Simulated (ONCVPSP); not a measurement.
# An ONCV potential for arsenic, from input to tests

Aim: build the potential from the settings below, then test how well it stands in for the atom: other configurations, scattering, ghost states and the plane-wave cutoff that it needs.

Method: ONCVPSP 4.0.1.1 (patched build), PBE, scalar-relativistic.

**1. Starting point**

The settings as typed:

```json
{
 "element": "arsenic (As, Z = 33)",
 "type": "optimised norm-conserving Vanderbilt (ONCV)",
 "frozen core": "[Ar] 3d10",
 "valence charge": "5",
 "reference configuration": "4s2 4p3",
 "partial waves": "4s: rc 1.45 bohr, ncon 4, nbas 7, qcut 5 1/bohr, 2 projectors, debl 1.6 Ha; 4p: rc 1.85 bohr, ncon 3, nbas 7, qcut 4.6 1/bohr, 3 projectors, debl 2 Ha; d scattering state at 0.17 Ha: rc 1.45 bohr, ncon 4, nbas 8, qcut 6.5 1/bohr, 2 projectors, debl 1.7 Ha",
 "local potential": "polynomial inside 1.25 bohr (lpopt 5, dvloc0 6 Ha)",
 "core correction": "Teter function, fcfact 2.5, rcfact 1.5"
}
```

An earlier all-electron run gives the scale for the radii.

All-electron outer shells of the reference configuration (PBE, scalar-relativistic, ld1.x):

| shell | level (eV) | outermost node (bohr) | outermost maximum (bohr) |
| --- | --- | --- | --- |
| 3p | -133.68 | 0.22 | 0.52 |
| 3d | -40.65 | – | 0.47 |
| 4s | -14.49 | 0.73 | 1.61 |
| 4p | -5.19 | 0.78 | 2.00 |

**2. The generation run**

Input file As.dat:

```
# ATOM AND REFERENCE CONFIGURATION
# atsym  z   nc   nv     iexc    psfile
  As 33.00    6    2        4      upf
#
#   n    l    f
    1    0    2.00
    2    0    2.00
    2    1    6.00
    3    0    2.00
    3    1    6.00
    3    2   10.00
    4    0    2.00
    4    1    3.00
#
# PSEUDOPOTENTIAL AND OPTIMIZATION
# lmax
    2
#
#   l,   rc,      ep,       ncon, nbas, qcut
    0    1.45    0.00    4    7    5.00
    1    1.85    0.00    3    7    4.60
    2    1.45    0.17    4    8    6.50
#
# LOCAL POTENTIAL
# lloc, lpopt,  rc(5),   dvloc0
    4    5    1.25    6.00
#
# VANDERBILT-KLEINMAN-BYLANDER PROJECTORs
# l, nproj, debl
    0    2    1.60
    1    3    2.00
    2    2    1.70
#
# MODEL CORE CHARGE
# icmod, fcfact, rcfact
    3    2.50    1.50
#
# LOG DERIVATIVE ANALYSIS
# epsh1, epsh2, depsh
   -2.00    5.00    0.02
#
# OUTPUT GRID
# rlmax, drl
    6.00    0.01
#
# TEST CONFIGURATIONS
# ncnf
    4
# nvcnf
#   n    l    f
    2
    4    0    2.00
    4    1    2.00
#
    2
    4    0    2.00
    4    1    1.00
#
    2
    4    0    2.00
    4    1    0.00
#
    2
    4    0    2.00
    4    1    2.50
#
```

The run is started by

```
$ oncvpsp.x < As.dat > As.out
```

Output in As.out (without the consistency checks and plot data):

```text
ONCVPSP  (Optimized Norm-Conservinng Vanderbilt PSeudopotential)
scalar-relativistic version 4.0.1.1, modified

#   n    l    f        energy (Ha)
    1    0    2.00    -4.3068475E+02
    2    0    2.00    -5.4637418E+01
    2    1    6.00    -4.7908348E+01
    3    0    2.00    -6.9936029E+00
    3    1    6.00    -4.9125576E+00
    3    2   10.00    -1.4936966E+00
    4    0    2.00    -5.3265325E-01
    4    1    3.00    -1.9091332E-01

Reference configufation results
  iterations    23
  all-electron total energy (Ha)   -2.26080651D+03

Begin loop to  construct optimized pseudo wave functions
and semi-local pseudopoentials for all angular momenta

   Wellstate for l =  0  n =  5
     eigenvalue =   1.0673
     asymptotic potential =   1.5673
     half-point radius =  2.9668

Calculating optimized projector #   1

 for l=   0

    Fraction of norm inside rc  0.260310
    Optimizing pswf for qcut=   5.00 a_B^-1,  ecut=  12.52 Ha
    Residual kinetic energy error=  1.54D-04 Ha

    Energy error per electron        Cutoff
         Ha          eV             Ha
         0.01000     0.27211        7.14
         0.00100     0.02721       10.15
         0.00010     0.00272       18.12
         0.00001     0.00027       57.52

Calculating optimized projector #   2

 for l=   0

    Fraction of norm inside rc  0.151655
    Optimizing pswf for qcut=   5.00 a_B^-1,  ecut=  12.52 Ha
    Residual kinetic energy error=  2.92D-03 Ha

    Energy error per electron        Cutoff
         Ha          eV             Ha
         0.01000     0.27211       10.25
         0.00100     0.02721       14.49
         0.00010     0.00272       28.28
         0.00001     0.00027       78.10

   Wellstate for l =  1  n =  6
     eigenvalue =   1.8091
     asymptotic potential =   2.3091
     half-point radius =  4.3115

   Wellstate for l =  1  n =  6
     eigenvalue =   3.8091
     asymptotic potential =   4.3091
     half-point radius =  3.0500

Calculating optimized projector #   1

 for l=   1

    Fraction of norm inside rc  0.275939
    Optimizing pswf for qcut=   4.59 a_B^-1,  ecut=  10.56 Ha
    Residual kinetic energy error=  1.03D-04 Ha

    Energy error per electron        Cutoff
         Ha          eV             Ha
         0.01000     0.27211        2.38
         0.00100     0.02721        7.12
         0.00010     0.00272       11.00
         0.00001     0.00027       44.07

Calculating optimized projector #   2

 for l=   1

    Fraction of norm inside rc  0.116585
    Optimizing pswf for qcut=   4.59 a_B^-1,  ecut=  10.56 Ha
    Residual kinetic energy error=  5.93D-04 Ha

    Energy error per electron        Cutoff
         Ha          eV             Ha
         0.01000     0.27211        4.50
         0.00100     0.02721        9.73
         0.00010     0.00272       18.77
         0.00001     0.00027       45.18

Calculating optimized projector #   3

 for l=   1

    Fraction of norm inside rc  0.135116
    Optimizing pswf for qcut=   4.59 a_B^-1,  ecut=  10.56 Ha
    Residual kinetic energy error=  1.20D-02 Ha

    Energy error per electron        Cutoff
         Ha          eV             Ha
         0.01000     0.27211       10.82
         0.00100     0.02721       21.79
         0.00010     0.00272       79.82
         0.00001     0.00027      115.80

   Wellstate for l =  2  n =  4
     eigenvalue =   0.1700
     asymptotic potential =   0.6700
     half-point radius =  7.9579

   Wellstate for l =  2  n =  5
     eigenvalue =   1.8700
     asymptotic potential =   2.3700
     half-point radius =  3.3667

Calculating optimized projector #   1

 for l=   2

    Fraction of norm inside rc  0.015094
    Optimizing pswf for qcut=   6.50 a_B^-1,  ecut=  21.12 Ha
    Residual kinetic energy error=  4.55D-03 Ha

    Energy error per electron        Cutoff
         Ha          eV             Ha
         0.01000     0.27211       17.43
         0.00100     0.02721       66.13
         0.00010     0.00272      110.53
         0.00001     0.00027      148.57

Calculating optimized projector #   2

 for l=   2

    Fraction of norm inside rc  0.121368
    Optimizing pswf for qcut=   6.50 a_B^-1,  ecut=  21.12 Ha
    Residual kinetic energy error=  5.42D-02 Ha

    Energy error per electron        Cutoff
         Ha          eV             Ha
         0.01000     0.27211       87.62
         0.00100     0.02721      143.27
         0.00010     0.00272      182.87
         0.00001     0.00027      273.39

Construct Vanderbilt / Kleinmman-Bylander projectors

B matrix Hermiticity error, ll=   0
   1   2    1.2003E-04

  Orthonormal projector coefficients -1.0501E+01  2.0731E+00

B matrix Hermiticity error, ll=   1
   1   2   -9.5967E-05
   1   3   -2.1831E-04
   2   3   -1.1849E-04

  Orthonormal projector coefficients  6.7524E+00  2.0227E+00  4.8136E-01

B matrix Hermiticity error, ll=   2
   1   2    3.5950E-05

  Orthonormal projector coefficients -1.8792E+01  1.5487E+01

Model core correction analysis
  based on d2Exc/dn_idn_j

d2excae - all-electron derivatives

   -3.124703D-02   -2.436467D-02
   -2.436428D-02   -2.496708D-02

d2excps - pseudofunction derivatives with no core correction

   -3.938691D-02   -2.767610D-02
   -2.767875D-02   -2.612230D-02

rms 2nd derivative error    4.731373E-03

rmatch, rhocmatch    1.3640    1.0736

Teter function model core charge with specified parameters

d2excps - pseudofunction derivatives with core correction

   -3.123901D-02   -2.377912D-02
   -2.377921D-02   -2.428411D-02

rms 2nd derivative error    5.365774E-04

Pseudoatom total energy   -6.237460

Diagnostic tests using Vanderbilt-Kleinman-Bylander pseudopotentials
  1 or more projectors used as specified by nproj input data

   l    rcore       rmatch      e in        delta e   norm test  slope test

   0   1.4567435   1.5009734  -0.5326533  -0.0000018   1.0000563   1.0000281
run_diag: lschvkbbe ERROR   2   1   0  60  1.06734675E+00  9.10612073E-01
   0   1.4567435   1.5009734   1.0673467  -0.1567347   0.1348234   0.1596679

   1   1.8505564   1.9067433  -0.1909133   0.0000179   1.0000462   0.9991509
   1   1.8505564   1.9067433   1.8090867   0.0000153   1.0002370   1.0002370
   1   1.8505564   1.9067433   3.8090867   0.0003061   1.0000951   1.0000951

   2   1.4567435   1.5009734   0.1700000   0.0000169   1.0004490   1.0004490
run_diag: lschvkbbe ERROR   2   3   2  60  1.87000000E+00  1.67074654E+00
   2   1.4567435   1.5009734   1.8700000  -0.1992535   0.9763986   0.5023344

 Testing for bound ghosts
   n   l    E NL Schr. Eq   E Basis Diag.   E Cutoff

       0                       -5.973990     87.68  WARNING - GHOST(-)
   1   0       -0.532655       -0.519400     87.68

   2   1       -0.190895       -0.178133     87.82

       2                       -1.139552    160.14  WARNING - GHOST(-)

 Testing for highly-localized positive-energy ghosts
       l    <radius>/rc     E Basis Diag.   E Cutoff

Test configuration 0

   n   l     f        eae           eps        diff
   1   0  2.0000 -430.68474654
   2   0  2.0000  -54.63741766
   2   1  6.0000  -47.90834793
   3   0  2.0000   -6.99360286
   3   1  6.0000   -4.91255763
   3   2 10.0000   -1.49369658
   4   0  2.0000   -0.53265325   -0.53265503   -1.77D-06
   4   1  3.0000   -0.19091332   -0.19089541    1.79D-05

    Total energies and differences
      AE_ref= -2.26080651D+03  AE_tst= -2.26080651D+03  dif=  0.00D+00
      PS_ref= -6.23746015D+00  PS_tst= -6.23746015D+00  dif= -1.78D-14
      PSP excitation error=  1.78D-14

Test configuration 1

   n   l     f        eae           eps        diff
   1   0  2.0000 -431.04793338
   2   0  2.0000  -54.99773572
   2   1  6.0000  -48.26903610
   3   0  2.0000   -7.35274464
   3   1  6.0000   -5.27167127
   3   2 10.0000   -1.85213267
   4   0  2.0000   -0.85830378   -0.85926351   -9.60D-04
   4   1  2.0000   -0.49022998   -0.49087876   -6.49D-04

    Total energies and differences
      AE_ref= -2.26080651D+03  AE_tst= -2.26047028D+03  dif=  3.36D-01
      PS_ref= -6.23746015D+00  PS_tst= -5.90097104D+00  dif=  3.36D-01
      PSP excitation error= -2.61D-04

Test configuration 2

   n   l     f        eae           eps        diff
   1   0  2.0000 -431.48242963
   2   0  2.0000  -55.42607330
   2   1  6.0000  -48.69813149
   3   0  2.0000   -7.77848885
   3   1  6.0000   -5.69728781
   3   2 10.0000   -2.27619489
   4   0  2.0000   -1.22918273   -1.23304495   -3.86D-03
   4   1  1.0000   -0.83306953   -0.83623072   -3.16D-03

    Total energies and differences
      AE_ref= -2.26080651D+03  AE_tst= -2.25981179D+03  dif=  9.95D-01
      PS_ref= -6.23746015D+00  PS_tst= -5.24068560D+00  dif=  9.97D-01
      PSP excitation error= -2.06D-03

Test configuration 3

   n   l     f        eae           eps        diff
   1   0  2.0000 -431.97662462
   2   0  2.0000  -55.91023323
   2   1  6.0000  -49.18349980
   3   0  2.0000   -8.25834629
   3   1  6.0000   -6.17686237
   3   2 10.0000   -2.75313011
   4   0  2.0000   -1.63281311   -1.64210449   -9.29D-03

    Total energies and differences
      AE_ref= -2.26080651D+03  AE_tst= -2.25879371D+03  dif=  2.01D+00
      PS_ref= -6.23746015D+00  PS_tst= -4.21693160D+00  dif=  2.02D+00
      PSP excitation error= -7.73D-03

Test configuration 4

   n   l     f        eae           eps        diff
   1   0  2.0000 -430.85633813
   2   0  2.0000  -54.80794436
   2   1  6.0000  -48.07901569
   3   0  2.0000   -7.16369622
   3   1  6.0000   -5.08264641
   3   2 10.0000   -1.66354322
   4   0  2.0000   -0.68870543   -0.68900821   -3.03D-04
   4   1  2.5000   -0.33413895   -0.33430021   -1.61D-04

    Total energies and differences
      AE_ref= -2.26080651D+03  AE_tst= -2.26067586D+03  dif=  1.31D-01
      PS_ref= -6.23746015D+00  PS_tst= -6.10676436D+00  dif=  1.31D-01
      PSP excitation error= -4.49D-05
```

It took 5.3 s on 1 thread of Neoverse-N1, shared host.

All-electron and pseudo partial waves u(r) = r·R(r), from the program's wave files:

```csv
r (bohr),4p AE,4p PS
0.093,0.1669,0.0032
0.185,0.0671,0.0125
0.278,-0.1277,0.0280
0.370,-0.2511,0.0493
0.463,-0.2796,0.0768
0.555,-0.2360,0.1098
0.648,-0.1496,0.1487
0.740,-0.0447,0.1922
0.833,0.0658,0.2403
0.925,0.1711,0.2907
1.018,0.2684,0.3431
1.110,0.3535,0.3947
1.203,0.4276,0.4455
1.295,0.4893,0.4931
1.388,0.5407,0.5375
1.480,0.5815,0.5766
1.573,0.6136,0.6099
1.665,0.6372,0.6355
1.758,0.6538,0.6534
1.850,0.6638,0.6638
1.943,0.6684,0.6684
2.035,0.6682,0.6682
2.128,0.6640,0.6640
2.220,0.6565,0.6565
2.313,0.6461,0.6461
2.405,0.6335,0.6335
```

Densities times 4π (e/bohr³); a dash where the program caps the true core:

```csv
r (bohr),pseudo valence,true core,model core
0.093,0.006775,–,2.667
0.278,0.04892,–,2.532
0.463,0.162,–,2.281
0.648,0.3685,–,1.949
0.833,0.6313,–,1.575
1.018,0.8718,–,1.203
1.203,1.024,2.553,0.8639
1.388,1.052,0.9477,0.5815
1.573,0.9655,0.3699,0.3644
1.758,0.8164,0.1509,0.2109
1.943,0.6517,0.06363,0.1114
2.128,0.5031,0.02755,0.05273
2.313,0.3803,0.01216,0.02176
```

**3. The configuration tests of the same run**

The tests as a table, with energies relative to 4s2 4p3.

```tsv
valence configuration	charge	ΔE all-electron (eV)	error AE − PS (meV)
4s2 4p2	+1	9.149	-7.1
4s2 4p1	+2	27.068	-56
4s2 4p0	+3	54.771	-210
4s2 4p2.5	+0.5	3.555	-1.2
```

**4. Logarithmic derivatives**

Taken from the files of the generation run. The phase is arctan(r·R′/R) of the radial function R, unwrapped, with energies in Ha. A pole is an energy at which the radial function vanishes at the test radius. The pseudo phase is shifted by a multiple of π to meet the all-electron one at the reference energy. Levels narrower than the energy grid can be missing from the poles. The last column is the largest difference on the grid between −0.5 and +0.5 Ha.

| channel | radius (bohr) | reference (Ha) | poles AE | poles PS | window around the reference with phases within 0.05 rad (Ha) | largest difference near zero (rad) |
| --- | --- | --- | --- | --- | --- | --- |
| s | 1.47 | -0.53 | 3.83 | 3.83 | the whole range | 0.000 |
| p | 1.87 | -0.19 | 1.96 | 1.96 | the whole range | 0.000 |
| d | 1.47 | 0.17 | -1.28 | -1.01 | above -0.8 | 0.007 |

Phases (rad) along the scan:

```csv
E (Ha),d AE,d PS,s AE,s PS
-1.98,0.552,1.077,0.745,0.746
-1.62,-0.934,0.880,0.532,0.533
-1.26,-1.587,-0.565,0.224,0.224
-0.90,-1.783,-1.690,-0.167,-0.167
-0.54,-1.901,-1.885,-0.547,-0.547
-0.18,-2.009,-2.007,-0.835,-0.835
0.18,-2.133,-2.133,-1.032,-1.032
0.54,-2.298,-2.297,-1.165,-1.165
0.90,-2.540,-2.538,-1.260,-1.260
1.26,-2.897,-2.895,-1.331,-1.331
1.62,-3.344,-3.344,-1.385,-1.385
1.98,-3.748,-3.747,-1.429,-1.428
2.34,-4.029,-4.027,-1.464,-1.464
2.70,-4.212,-4.207,-1.495,-1.495
3.06,-4.335,-4.326,-1.522,-1.522
3.42,-4.422,-4.410,-1.546,-1.546
3.78,-4.487,-4.471,-1.568,-1.568
4.14,-4.537,-4.517,-1.589,-1.589
4.50,-4.577,-4.554,-1.609,-1.609
4.86,-4.611,-4.584,-1.630,-1.629
```

**5. Convergence and ghost test**

From the same output: the cutoffs (Ha) at which the residual kinetic energy of the hardest occupied pseudo-wave falls to 1 and 0.1 mHa per electron are 10 Ha and 18 Ha.

The program's own ghost test: GHOST(-) flagged for s at -162.6 eV, d at -31.0 eV; no localised positive-energy state flagged.

Cutoff (Ha) at which the first wave of each channel reaches a given error (Ha per electron):

```csv
error,s,p,d
1.0e-02,7.1,2.4,17.4
3.2e-03,8.6,3.3,23.6
1.0e-03,10.2,7.1,66.1
3.2e-04,11.6,8.9,101.1
1.0e-04,18.1,11.0,110.5
3.2e-05,49.6,24.7,119.2
1.0e-05,57.5,44.1,148.6
```

**6. What came out**

| quantity | value |
| --- | --- |
| cutoffs for 1 and 0.1 mHa per electron, occupied waves | 10 Ha and 18 Ha |
| bound ghosts | s at -162.56 eV, d at -31.01 eV |
| GHOST(+) flags | none at low energy |
| largest test error (AE − PS) | -210 meV, for 4s2 4p0 |
| largest phase difference near zero energy, channels read | 0.007 rad |
| rms error of d²Exc/dn², without and with the model core | 4.73 and 0.54 mHa |

A bound ghost (s, d) makes it unfit for use: electrons can fall into a state that the atom doesn't have. By total energies transferability is poor: the largest error is 210 meV on 54.8 eV, for 4s2 4p0. That test lies far up in energy; among those under 40 eV, nearer to bonding, the largest error is 56 meV. The potential is soft on the atom at that tolerance: the looser tolerance needs 10 Ha. At the looser tolerance the 4s wave is the slowest; 4p needs 7 Ha. That counts occupied waves only; other projectors can need more. Near zero energy the phases of the channels with partial waves agree within 0.007 rad. These are tests on the free atom; a crystal test is still owed.
